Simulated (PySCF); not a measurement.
# CH7AlO3Si2 ((Me)1Al(OSiH2)2O): the cost of one run

Programs: PySCF 2.14.0, with density-fitted response routines of our own. Each step states its level of theory. These are calculated values for one molecule in the gas phase, unless marked as measured. Atoms are numbered from 0 throughout.

## Step 1: The starting structure

14 atoms, charge 0, multiplicity 1; geometry from: GFN2-xTB. The atoms were then displaced at random by about 0.03 Å, so the start is not that level's minimum.

Bonds of the start (Å): Al0–C1 2.03, Al0–O2 1.70, Al0–O6 1.65, C1–H7 1.08, C1–H8 1.10, C1–H9 1.05, O2–Si3 1.79, Si3–O4 1.56, Si3–H10 1.40, Si3–H11 1.45, O4–Si5 1.63, Si5–O6 1.60, Si5–H12 1.41, Si5–H13 1.47.

## Step 2: Geometry optimisation at PBE0-D3(BJ)/def2-SVP

Job settings and geometry (Å):

```
{"job": {"xc": "PBE0", "basis": "def2-SVP", "d3": "d3bj", "grid": 1, "maxiter": 40, "shake": 0.03, "kind": "geom"}, "charge": 0, "multiplicity": 1}
Al    -0.898540    -0.308110     0.056180
C     -2.892000    -0.667300     0.142580
O     -0.203630     0.528200    -1.256820
Si     1.519870     0.965790    -1.438010
O      2.269870     0.499000    -0.149150
Si     1.814890    -0.205250     1.252610
O      0.255710    -0.543570     1.217950
H     -3.395390     0.202030     0.535560
H     -3.044130    -1.494220     0.859340
H     -3.278490    -0.884980    -0.810610
H      1.911450     0.183170    -2.526710
H      1.484750     2.416690    -1.478840
H      2.435420    -1.469750     1.273360
H      2.000810     0.734480     2.365790
```

Run with:

```sh
$ OMP_NUM_THREADS=1 python probes_run.py task.json out
```

One launch serves the whole session: the jobs run in the order shown.

**Question.** How long does this first job take on 1 thread of Intel Xeon at 2.50GHz, shared host, and how much memory does it need?

About 2.4 min, with a peak of 0.54 GiB.
